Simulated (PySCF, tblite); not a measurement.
# C₄H₈F₃N: protonation, NMR shifts, part 2 of 3

tblite 0.8.0 and PySCF 2.14.0. Atoms count from 0. Earlier steps stand in the parts before.

## 9. Geometry optimisation at PBE0-D3(BJ)/def2-SVP

This step treats C₄H₉F₃N+, `C[NH+](C)CC(F)(F)F`.

Job settings and geometry (Å):

```
{"job": {"xc": "PBE0", "basis": "def2-SVP", "d3": "d3bj", "grid": 1, "kind": "geom"}, "charge": 1, "multiplicity": 1}
C     -1.683296    -0.865340     0.122233
N     -0.439361    -0.209484    -0.330361
C     -0.702120     1.192922    -0.720180
C      0.614729    -0.319049     0.702469
C      2.018032    -0.008541     0.138379
F      2.130939    -0.537994    -1.090250
F      2.955563    -0.523555     0.909615
F      2.231656     1.299700     0.021135
H     -1.509673    -1.918394     0.336211
H     -2.051578    -0.376904     1.022959
H     -2.445356    -0.791496    -0.651377
H     -1.058034     1.755045     0.142045
H      0.195342     1.671516    -1.107338
H     -1.464852     1.222709    -1.496111
H      0.651616    -1.341203     1.094569
H      0.410130     0.371138     1.527392
H     -0.108789    -0.707656    -1.170294
```

Standard output:

```text
step   0  E = -510.97525278  max force = 0.020229
step   1  E = -510.97709301  max force = 0.003841
step   2  E = -510.97716409  max force = 0.001981
step   3  E = -510.97718899  max force = 0.000832
step   4  E = -510.97719632  max force = 0.000229
optimisation converged
```

It took 92 s on 1 thread of Arm Neoverse N1, shared host; peak memory 0.65 GiB.

The steps of the relaxation:

| step | energy from step 0 (eV) | largest force component (eV/Å) |
| --- | --- | --- |
| 0 | 0.0000 | 1.0402 |
| 1 | -0.0501 | 0.1975 |
| 2 | -0.0520 | 0.1019 |
| 3 | -0.0527 | 0.0428 |
| 4 | -0.0529 | 0.0118 |

Distances of close pairs at the start and the end, largest changes first:

| bond | before (Å) | after (Å) | change (Å) |
| --- | --- | --- | --- |
| C3–C4 | 1.544 | 1.525 | -0.019 |
| N1–C2 | 1.479 | 1.494 | +0.015 |
| C0–N1 | 1.477 | 1.491 | +0.014 |
| N1–C3 | 1.480 | 1.490 | +0.010 |
| C0–H9 | 1.089 | 1.097 | +0.009 |
| C0–H8 | 1.089 | 1.097 | +0.008 |
| C0–H10 | 1.088 | 1.097 | +0.008 |
| C2–H11 | 1.089 | 1.097 | +0.008 |

The next job starts from the end point, and lists it.

| at the end point | value |
| --- | --- |
| point group (found at 0.08 Å tolerance) | C1 |
| rotational constants (GHz, main isotopes) | 3.459, 1.319, 1.187 |

## 10. Harmonic vibrations (C4H9F3N+): PBE0-D3(BJ)/def2-SVP

Job settings and geometry (Å):

```
{"job": {"xc": "PBE0", "basis": "def2-SVP", "d3": "d3bj", "grid": 2, "kind": "hessian"}, "charge": 1, "multiplicity": 1}
C     -1.694336    -0.829271     0.181833
N     -0.450270    -0.161753    -0.297677
C     -0.711807     1.248493    -0.715283
C      0.648151    -0.287488     0.700686
C      2.020793    -0.109976     0.060698
F      2.063950    -0.831974    -1.067968
F      2.943017    -0.536600     0.891918
F      2.267231     1.155886    -0.255743
H     -1.483898    -1.886930     0.382365
H     -2.030544    -0.330808     1.099822
H     -2.464745    -0.739928    -0.593484
H     -1.061905     1.809536     0.160339
H      0.210167     1.694257    -1.102987
H     -1.486482     1.244492    -1.491344
H      0.611920    -1.298493     1.127608
H      0.500426     0.448012     1.503207
H     -0.130293    -0.673389    -1.133192
```

Standard output:

```text
coarse grid: 14248 points
cycle   1  E = -510.7494130869  dE =  1.324e+00  |g| = 9.352e-01  |ddm| = 3.929e+00
cycle   2  E = -510.5982353751  dE =  1.512e-01  |g| = 1.367e+00  |ddm| = 1.698e+00
cycle   3  E = -510.9109727080  dE = -3.127e-01  |g| = 4.914e-02  |ddm| = 9.748e-01
cycle   4  E = -510.9112943496  dE = -3.216e-04  |g| = 2.615e-02  |ddm| = 5.701e-02
cycle   5  E = -510.9114187489  dE = -1.244e-04  |g| = 7.046e-03  |ddm| = 2.578e-02
cycle   6  E = -510.9114271310  dE = -8.382e-06  |g| = 1.814e-03  |ddm| = 6.319e-03
final grid: 138984 points
cycle   7  E = -510.9771988304  dE = -4.953e-05  |g| = 7.712e-03  |ddm| = 2.621e-02
cycle   8  E = -510.9771952935  dE =  3.537e-06  |g| = 9.136e-03  |ddm| = 1.372e-02
cycle   9  E = -510.9772124172  dE = -1.712e-05  |g| = 9.630e-04  |ddm| = 7.394e-03
cycle  10  E = -510.9772125733  dE = -1.561e-07  |g| = 1.764e-04  |ddm| = 8.504e-04
cycle  11  E = -510.9772125789  dE = -5.575e-09  |g| = 5.233e-05  |ddm| = 1.670e-04
cycle  12  E = -510.9772125794  dE = -5.145e-10  |g| = 1.452e-05  |ddm| = 5.080e-05
cycle  13  E = -510.9772125795  dE = -3.558e-11  |g| = 5.171e-06  |ddm| = 1.478e-05
converged SCF energy = -510.9772125795

mode    cm-1
  1      47.1
  2     109.6
  3     182.1
  4     219.8
  5     251.5
  6     307.8
  7     340.4
  8     388.9
  9     453.8
 10     454.2
 11     545.7
 12     567.1
 13     689.2
 14     868.1
 15     879.3
 16     946.2
 17    1015.0
 18    1025.5
 19    1052.6
 20    1124.3
 21    1182.0
 22    1250.4
 23    1268.5
 24    1271.5
 25    1309.9
 26    1340.5
 27    1402.6
 28    1426.5
 29    1431.7
 30    1442.5
 31    1454.6
 32    1467.3
 33    1469.7
 34    1480.4
 35    1484.4
 36    1494.5
 37    3094.6
 38    3101.9
 39    3125.9
 40    3203.5
 41    3219.2
 42    3220.9
 43    3223.0
 44    3240.6
 45    3426.7
ZPE 373.843  H(298)-E 398.713  G(298)-E 287.318 kJ/mol  S 373.62 J/(mol K)
```

It took 21 min on 1 thread of Arm Neoverse N1, shared host; peak memory 2.2 GiB.

Zero-point energy 373.84 kJ/mol (xTB gave 354.46).

## 11. Single point (C₄H₉F₃N+): wB97X-D3(BJ)/def2-TZVP

Geometry: PBE0-D3(BJ)/def2-SVP.

The job, as its differences from that of step 10:

```diff
@@ -1,2 +1,2 @@
-{"job": {"xc": "PBE0", "basis": "def2-SVP", "d3": "d3bj", "grid": 2, "kind": "hessian"}, "charge": 1, "multiplicity": 1}
+{"job": {"kind": "sp", "xc": "wB97X", "basis": "def2-TZVP", "d3": "d3bj", "grid": 2}, "charge": 1, "multiplicity": 1}
 C     -1.694336    -0.829271     0.181833
```

Standard output:

```text
coarse grid: 14248 points
cycle   1  E = -511.9998445015  dE =  1.737e+00  |g| = 1.082e+00  |ddm| = 2.888e+00
cycle   2  E = -512.0096047913  dE = -9.760e-03  |g| = 1.206e+00  |ddm| = 1.309e+00
cycle   3  E = -512.2237019476  dE = -2.141e-01  |g| = 6.917e-02  |ddm| = 5.138e-01
cycle   4  E = -512.2245133121  dE = -8.114e-04  |g| = 2.929e-02  |ddm| = 7.559e-02
cycle   5  E = -512.2246671957  dE = -1.539e-04  |g| = 7.150e-03  |ddm| = 2.938e-02
cycle   6  E = -512.2246762905  dE = -9.095e-06  |g| = 2.660e-03  |ddm| = 6.927e-03
final grid: 138984 points
cycle   7  E = -512.2188089288  dE = -1.049e-04  |g| = 8.306e-03  |ddm| = 3.700e-02
cycle   8  E = -512.2188111432  dE = -2.214e-06  |g| = 7.361e-03  |ddm| = 7.182e-03
cycle   9  E = -512.2188182972  dE = -7.154e-06  |g| = 7.263e-04  |ddm| = 2.927e-03
cycle  10  E = -512.2188183857  dE = -8.854e-08  |g| = 2.186e-04  |ddm| = 6.100e-04
cycle  11  E = -512.2188183967  dE = -1.104e-08  |g| = 3.481e-05  |ddm| = 2.099e-04
cycle  12  E = -512.2188183970  dE = -2.840e-10  |g| = 1.908e-05  |ddm| = 4.573e-05
converged SCF energy = -512.2188183970
```

Run time: 54 s. Hardware: 1 thread of Arm Neoverse N1, shared host; peak memory 1.4 GiB.

## 12. Single point (C4H8F3N): wB97X-D3(BJ)/def2-TZVP in dichloromethane

Geometry: PBE0-D3(BJ)/def2-SVP.

Job settings and geometry (Å):

```
{"job": {"kind": "sp", "xc": "wB97X", "basis": "def2-TZVP", "d3": "d3bj", "grid": 2, "solvent": "dichloromethane"}, "charge": 0, "multiplicity": 1}
C     -1.371846    -0.969875    -0.038255
N     -0.633511     0.186147     0.400650
C     -0.884842     1.382558    -0.360360
C      0.701983    -0.027750     0.856497
C      1.750489    -0.385285    -0.186998
F      1.445323    -1.509905    -0.844728
F      2.940987    -0.571810     0.394516
F      1.897880     0.579975    -1.102668
H     -1.192381    -1.813391     0.645912
H     -2.451087    -0.745922    -0.015997
H     -1.121585    -1.311474    -1.063821
H     -1.964224     1.606290    -0.345217
H     -0.360710     2.236272     0.095902
H     -0.570133     1.325020    -1.422880
H      0.720672    -0.843054     1.599029
H      1.076327     0.878322     1.362182
```

Standard output:

```text
final grid: 133616 points
cycle   1  E = -511.8622923705  dE = -3.047e-04  |g| = 9.552e-03  |ddm| = 9.557e-02
cycle   2  E = -511.8623173288  dE = -2.496e-05  |g| = 7.417e-03  |ddm| = 2.634e-02
cycle   3  E = -511.8623265870  dE = -9.258e-06  |g| = 1.785e-03  |ddm| = 6.521e-03
cycle   4  E = -511.8623281391  dE = -1.552e-06  |g| = 5.152e-04  |ddm| = 7.646e-03
cycle   5  E = -511.8623282595  dE = -1.203e-07  |g| = 1.499e-04  |ddm| = 2.298e-03
cycle   6  E = -511.8623282708  dE = -1.132e-08  |g| = 4.922e-05  |ddm| = 6.331e-04
cycle   7  E = -511.8623282730  dE = -2.156e-09  |g| = 2.348e-05  |ddm| = 3.853e-04
converged SCF energy = -511.8623282730
```

It took 46 s on 1 thread of Arm Neoverse N1, shared host; peak memory 1.6 GiB.

## 13. Single point (C4H9F3N+): wB97X-D3(BJ)/def2-TZVP in dichloromethane

Geometry: PBE0-D3(BJ)/def2-SVP.

Job settings and geometry (Å):

```
{"job": {"kind": "sp", "xc": "wB97X", "basis": "def2-TZVP", "d3": "d3bj", "grid": 2, "solvent": "dichloromethane"}, "charge": 1, "multiplicity": 1}
C     -1.694336    -0.829271     0.181833
N     -0.450270    -0.161753    -0.297677
C     -0.711807     1.248493    -0.715283
C      0.648151    -0.287488     0.700686
C      2.020793    -0.109976     0.060698
F      2.063950    -0.831974    -1.067968
F      2.943017    -0.536600     0.891918
F      2.267231     1.155886    -0.255743
H     -1.483898    -1.886930     0.382365
H     -2.030544    -0.330808     1.099822
H     -2.464745    -0.739928    -0.593484
H     -1.061905     1.809536     0.160339
H      0.210167     1.694257    -1.102987
H     -1.486482     1.244492    -1.491344
H      0.611920    -1.298493     1.127608
H      0.500426     0.448012     1.503207
H     -0.130293    -0.673389    -1.133192
```

Standard output:

```text
final grid: 138984 points
cycle   1  E = -512.3090017174  dE = -1.676e-03  |g| = 2.665e-02  |ddm| = 2.506e-01
cycle   2  E = -512.3090988256  dE = -9.711e-05  |g| = 2.338e-02  |ddm| = 4.755e-02
cycle   3  E = -512.3091852594  dE = -8.643e-05  |g| = 3.407e-03  |ddm| = 1.253e-02
cycle   4  E = -512.3091890544  dE = -3.795e-06  |g| = 1.102e-03  |ddm| = 7.456e-03
cycle   5  E = -512.3091894569  dE = -4.025e-07  |g| = 4.035e-04  |ddm| = 2.278e-03
cycle   6  E = -512.3091894906  dE = -3.365e-08  |g| = 9.869e-05  |ddm| = 4.459e-04
cycle   7  E = -512.3091894926  dE = -2.000e-09  |g| = 3.405e-05  |ddm| = 1.682e-04
converged SCF energy = -512.3091894926
```

Run time: 48 s. Hardware: 1 thread of Arm Neoverse N1, shared host; peak memory 1.6 GiB.

## 14. Protonation: wB97X-D3(BJ)/def2-TZVP

This step combines the energies above: geometries from PBE0-D3(BJ)/def2-SVP, zero-point and thermal terms from PBE0-D3(BJ)/def2-SVP.

Job settings and geometry (Å):

```
{"job": {"kind": "pa", "geom": {"xc": "PBE0", "basis": "def2-SVP", "d3": "d3bj", "grid": 1}, "hess": 1, "level": {"xc": "wB97X", "basis": "def2-TZVP", "d3": "d3bj", "solvents": ["dichloromethane"]}}, "charge": 0, "multiplicity": 1}
C     -1.371846    -0.969875    -0.038255
N     -0.633511     0.186147     0.400650
C     -0.884842     1.382558    -0.360360
C      0.701983    -0.027750     0.856497
C      1.750489    -0.385285    -0.186998
F      1.445323    -1.509905    -0.844728
F      2.940987    -0.571810     0.394516
F      1.897880     0.579975    -1.102668
H     -1.192381    -1.813391     0.645912
H     -2.451087    -0.745922    -0.015997
H     -1.121585    -1.311474    -1.063821
H     -1.964224     1.606290    -0.345217
H     -0.360710     2.236272     0.095902
H     -0.570133     1.325020    -1.422880
H      0.720672    -0.843054     1.599029
H      1.076327     0.878322     1.362182
```

Output (the driver's rows laid out field by field):

```text
protonation site by site, wB97X-D3(BJ)/def2-TZVP // PBE0-D3(BJ)/def2-SVP

row 1
  formula                 C4H9F3N
  charge                  1
  multiplicity            1
  smiles                  C[NH+](C)CC(F)(F)F
  kept                    yes
  pieces                  1
  point_group             C1
  atom                    1
  element                 N
  electronic              947.79
  enthalpy                913.37
  free_energy             880.79
  solution                dichloromethane 1106.23
  share_gas               1.0
  share_solution          dichloromethane 1.0
```

It took 47 min on 1 thread of Arm Neoverse N1, shared host; peak memory 1.6 GiB.

Energy given off on adding a proton (kJ/mol, gas phase, 298 K for the thermal columns):

| site | product | electronic | enthalpy | free energy |
| --- | --- | --- | --- | --- |
| N1 | C[NH+](C)CC(F)(F)F | 947.8 | 913.4 | 880.8 |

Free energies in a continuum (kJ/mol, same sign; the bare proton is left unsolvated, so these are no solution acidities or basicities): dichloromethane: N1 1106.2.

## 15. NMR shifts: GIAO PBE0/pcSseg-1

The job, as its differences from that of step 14:

```diff
@@ -1,2 +1,2 @@
-{"job": {"kind": "pa", "geom": {"xc": "PBE0", "basis": "def2-SVP", "d3": "d3bj", "grid": 1}, "hess": 1, "level": {"xc": "wB97X", "basis": "def2-TZVP", "d3": "d3bj", "solvents": ["dichloromethane"]}}, "charge": 0, "multiplicity": 1}
+{"job": {"kind": "nmr", "xc": "PBE0", "basis": "pcSseg-1", "pop": false}, "charge": 0, "multiplicity": 1}
 C     -1.371846    -0.969875    -0.038255
```

Level: GIAO PBE0/pcSseg-1 NMR shielding, non-relativistic, gas phase.

Standard output:

```text
coarse grid: 13624 points
cycle   1  E = -510.7493781161  dE =  1.071e+00  |g| = 8.647e-01  |ddm| = 3.343e+00
cycle   2  E = -510.6345324568  dE =  1.148e-01  |g| = 1.254e+00  |ddm| = 1.077e+00
cycle   3  E = -510.8771478216  dE = -2.426e-01  |g| = 5.990e-02  |ddm| = 6.340e-01
cycle   4  E = -510.8776639146  dE = -5.161e-04  |g| = 3.326e-02  |ddm| = 5.754e-02
cycle   5  E = -510.8778957598  dE = -2.318e-04  |g| = 4.416e-03  |ddm| = 2.247e-02
cycle   6  E = -510.8778985696  dE = -2.810e-06  |g| = 1.875e-03  |ddm| = 4.106e-03
final grid: 133616 points
cycle   7  E = -510.9423971624  dE = -5.099e-05  |g| = 7.700e-03  |ddm| = 2.751e-02
cycle   8  E = -510.9423919850  dE =  5.177e-06  |g| = 9.625e-03  |ddm| = 1.231e-02
cycle   9  E = -510.9424104343  dE = -1.845e-05  |g| = 8.561e-04  |ddm| = 6.298e-03
cycle  10  E = -510.9424105447  dE = -1.104e-07  |g| = 2.432e-04  |ddm| = 5.772e-04
cycle  11  E = -510.9424105544  dE = -9.751e-09  |g| = 4.170e-05  |ddm| = 1.582e-04
cycle  12  E = -510.9424105547  dE = -3.259e-10  |g| = 1.293e-05  |ddm| = 4.395e-05
converged SCF energy = -510.9424105547

GIAO shielding tensors (ppm)
atom      isotropic    diamagn.    paramagn.     s11        s22        s33       span
  0 C      141.386     246.239    -104.852    119.698    122.066    182.395     62.698
  1 N      245.215     324.879     -79.664    192.983    267.357    275.306     82.323
  2 C      141.459     246.236    -104.777    119.806    122.161    182.411     62.606
  3 C      124.921     247.548    -122.627    106.793    114.130    153.841     47.047
  4 C       52.779     246.169    -193.391     46.337     54.832     57.167     10.830
  5 F      258.734     475.948    -217.213    177.294    265.853    333.056    155.761
  6 F      257.881     470.392    -212.510    175.514    255.480    342.650    167.135
  7 F      257.844     475.884    -218.041    175.864    264.585    333.082    157.218
  8 H       28.905      30.011      -1.106     25.423     26.182     35.111      9.689
  9 H       28.862      29.425      -0.563     24.399     26.307     35.881     11.482
 10 H       28.623      30.300      -1.676     23.809     27.984     34.077     10.268
 11 H       28.867      29.429      -0.563     24.416     26.307     35.877     11.461
 12 H       28.903      30.000      -1.097     25.424     26.164     35.121      9.697
 13 H       28.634      30.302      -1.668     23.838     27.976     34.088     10.250
 14 H       28.368      30.072      -1.704     23.728     28.522     32.854      9.125
 15 H       28.366      30.060      -1.694     23.771     28.495     32.833      9.063
```

It took 36 s on 1 thread of Arm Neoverse N1, shared host; peak memory 1 GiB.

Shifts follow as δ = σ(reference) − σ, with reference shieldings (ppm) from runs at the same level and on the same kind of geometry: 1H TMS 31.27, 13C TMS 184.4, 19F CFCl3 177.2, 15N NH3 265.7. The references are single molecules in the gas phase, so shifts against H2O, NH3, PH3, H3PO4 or CFCl3 are not on the usual liquid scales and can be off by tens of ppm. Atoms listed in one row are averaged.

| atoms | environment | σ (ppm) | δ (ppm) | δ scaled to CDCl3 |
| --- | --- | --- | --- | --- |
| C4 | CF3 carbon | 52.8 | 131.6 | 127.3 |
| C3 | sp3 CH2 bonded to N | 124.9 | 59.5 | 57.3 |
| C0, C2 | methyl carbon bonded to N | 141.4 | 43.0 | 41.2 |
| H14, H15 | hydrogen on an sp3 CH2 bonded to N | 28.37 | 2.90 | 2.96 |
| H8, H9, H10, H11, H12, H13 | hydrogen on a methyl carbon bonded to N | 28.80 | 2.47 | 2.56 |
| N1 | amine nitrogen | 245.2 | 20.5 | – |
| F5, F6, F7 | fluorine of a CF3 group | 258.2 | -80.9 | – |

The scaled column applies a straight-line fit of computed shieldings to shifts measured in CDCl3, and one for carbons that bear F (root-mean-square error 0.21 ppm for H, 2.0 ppm for C).

## 16. NMR shifts (C4H9F3N+): GIAO PBE0/pcSseg-1

Job settings and geometry (Å):

```
{"job": {"kind": "nmr", "xc": "PBE0", "basis": "pcSseg-1", "pop": false}, "charge": 1, "multiplicity": 1}
C     -1.694336    -0.829271     0.181833
N     -0.450270    -0.161753    -0.297677
C     -0.711807     1.248493    -0.715283
C      0.648151    -0.287488     0.700686
C      2.020793    -0.109976     0.060698
F      2.063950    -0.831974    -1.067968
F      2.943017    -0.536600     0.891918
F      2.267231     1.155886    -0.255743
H     -1.483898    -1.886930     0.382365
H     -2.030544    -0.330808     1.099822
H     -2.464745    -0.739928    -0.593484
H     -1.061905     1.809536     0.160339
H      0.210167     1.694257    -1.102987
H     -1.486482     1.244492    -1.491344
H      0.611920    -1.298493     1.127608
H      0.500426     0.448012     1.503207
H     -0.130293    -0.673389    -1.133192
```

With the program's defaults for keys left out, this is: GIAO PBE0/pcSseg-1 NMR shielding, non-relativistic, gas phase.

Standard output:

```text
coarse grid: 14248 points
cycle   1  E = -511.0796089954  dE =  1.377e+00  |g| = 9.263e-01  |ddm| = 3.344e+00
cycle   2  E = -510.9345590274  dE =  1.450e-01  |g| = 1.379e+00  |ddm| = 1.217e+00
cycle   3  E = -511.2315765643  dE = -2.970e-01  |g| = 5.370e-02  |ddm| = 6.791e-01
cycle   4  E = -511.2319336317  dE = -3.571e-04  |g| = 2.935e-02  |ddm| = 5.291e-02
cycle   5  E = -511.2320776655  dE = -1.440e-04  |g| = 7.297e-03  |ddm| = 2.177e-02
cycle   6  E = -511.2320857437  dE = -8.078e-06  |g| = 2.196e-03  |ddm| = 4.718e-03
final grid: 138984 points
cycle   7  E = -511.2971353194  dE = -6.066e-05  |g| = 8.203e-03  |ddm| = 2.501e-02
cycle   8  E = -511.2971315013  dE =  3.818e-06  |g| = 9.766e-03  |ddm| = 1.098e-02
cycle   9  E = -511.2971501087  dE = -1.861e-05  |g| = 1.156e-03  |ddm| = 5.793e-03
cycle  10  E = -511.2971503023  dE = -1.936e-07  |g| = 2.259e-04  |ddm| = 7.406e-04
cycle  11  E = -511.2971503103  dE = -7.946e-09  |g| = 6.821e-05  |ddm| = 1.489e-04
cycle  12  E = -511.2971503110  dE = -7.648e-10  |g| = 1.897e-05  |ddm| = 5.019e-05
converged SCF energy = -511.2971503110

GIAO shielding tensors (ppm)
atom      isotropic    diamagn.    paramagn.     s11        s22        s33       span
  0 C      135.742     248.445    -112.703    100.052    121.716    185.458     85.406
  1 N      200.243     326.178    -125.935    191.223    200.561    208.945     17.722
  2 C      138.166     250.282    -112.116    111.842    118.418    184.238     72.396
  3 C      123.389     253.904    -130.515    103.958    112.333    153.877     49.918
  4 C       59.633     244.462    -184.829     49.621     62.724     66.554     16.934
  5 F      265.104     475.494    -210.390    177.209    271.330    346.772    169.564
  6 F      254.851     467.817    -212.966    181.941    258.444    324.167    142.226
  7 F      251.362     473.853    -222.491    177.506    252.527    324.052    146.547
  8 H       28.074      28.772      -0.698     23.456     25.789     34.977     11.521
  9 H       28.094      29.032      -0.938     24.632     25.628     34.021      9.389
 10 H       27.974      28.215      -0.241     23.601     25.383     34.938     11.337
 11 H       28.400      30.003      -1.603     25.370     25.574     34.257      8.887
 12 H       27.346      29.912      -2.566     21.501     28.081     32.457     10.956
 13 H       28.088      29.022      -0.934     23.782     25.417     35.065     11.282
 14 H       27.939      31.223      -3.284     22.809     28.630     32.377      9.568
 15 H       27.930      31.245      -3.315     24.577     27.661     31.551      6.974
 16 H       26.576      34.608      -8.032     20.348     24.520     34.860     14.512
```

It took 41 s on 1 thread of Arm Neoverse N1, shared host; peak memory 1.1 GiB.

The references, computed at this level on geometries of the same kind, shield at (ppm): 1H TMS 31.27, 13C TMS 184.4, 19F CFCl3 177.2, 15N NH3 265.7. Their shielding less the atom's gives the shift. The references are single molecules in the gas phase, so shifts against H2O, NH3, PH3, H3PO4 or CFCl3 are not on the usual liquid scales and can be off by tens of ppm. Atoms listed in one row are averaged.

| atoms | environment | σ (ppm) | δ (ppm) |
| --- | --- | --- | --- |
| C4 | carbon bonded to C, 3 F | 59.6 | 124.8 |
| C3 | carbon bonded to C, N, 2 H | 123.4 | 61.0 |
| C0, C2 | carbon bonded to N, 3 H | 137.0 | 47.5 |
| H16 | hydrogen on a nitrogen bonded to 3 C | 26.58 | 4.69 |
| H14, H15 | hydrogen on a carbon bonded to C, N | 27.93 | 3.33 |
| H8, H9, H10, H11, H12, H13 | hydrogen on a carbon bonded to N | 28.00 | 3.27 |
| N1 | nitrogen bonded to 3 C, H | 200.2 | 65.4 |
| F5, F6, F7 | fluorine bonded to C | 257.1 | -79.9 |

## 17. Spectra of the species

Job settings and geometry (Å):

```
{"job": {"kind": "pa", "geom": {"xc": "PBE0", "basis": "def2-SVP", "d3": "d3bj", "grid": 1}, "hess": 1, "level": {"xc": "wB97X", "basis": "def2-TZVP", "d3": "d3bj", "solvents": ["dichloromethane"]}, "spectra": true}, "charge": 0, "multiplicity": 1}
C     -1.371846    -0.969875    -0.038255
N     -0.633511     0.186147     0.400650
C     -0.884842     1.382558    -0.360360
C      0.701983    -0.027750     0.856497
C      1.750489    -0.385285    -0.186998
F      1.445323    -1.509905    -0.844728
F      2.940987    -0.571810     0.394516
F      1.897880     0.579975    -1.102668
H     -1.192381    -1.813391     0.645912
H     -2.451087    -0.745922    -0.015997
H     -1.121585    -1.311474    -1.063821
H     -1.964224     1.606290    -0.345217
H     -0.360710     2.236272     0.095902
H     -0.570133     1.325020    -1.422880
H      0.720672    -0.843054     1.599029
H      1.076327     0.878322     1.362182
```

Standard output:

```text
nmr CN(C)CC(F)(F)F +0: GIAO PBE0/pcSseg-1 NMR shielding, non-relativistic, gas phase
nmr C[NH+](C)CC(F)(F)F +1: GIAO PBE0/pcSseg-1 NMR shielding, non-relativistic, gas phase
```

Run time: 78 s. Hardware: 1 thread of Arm Neoverse N1, shared host; peak memory 1.1 GiB.

This step only lists the spectra that were run on the species above.

[end of part 2 of 3]
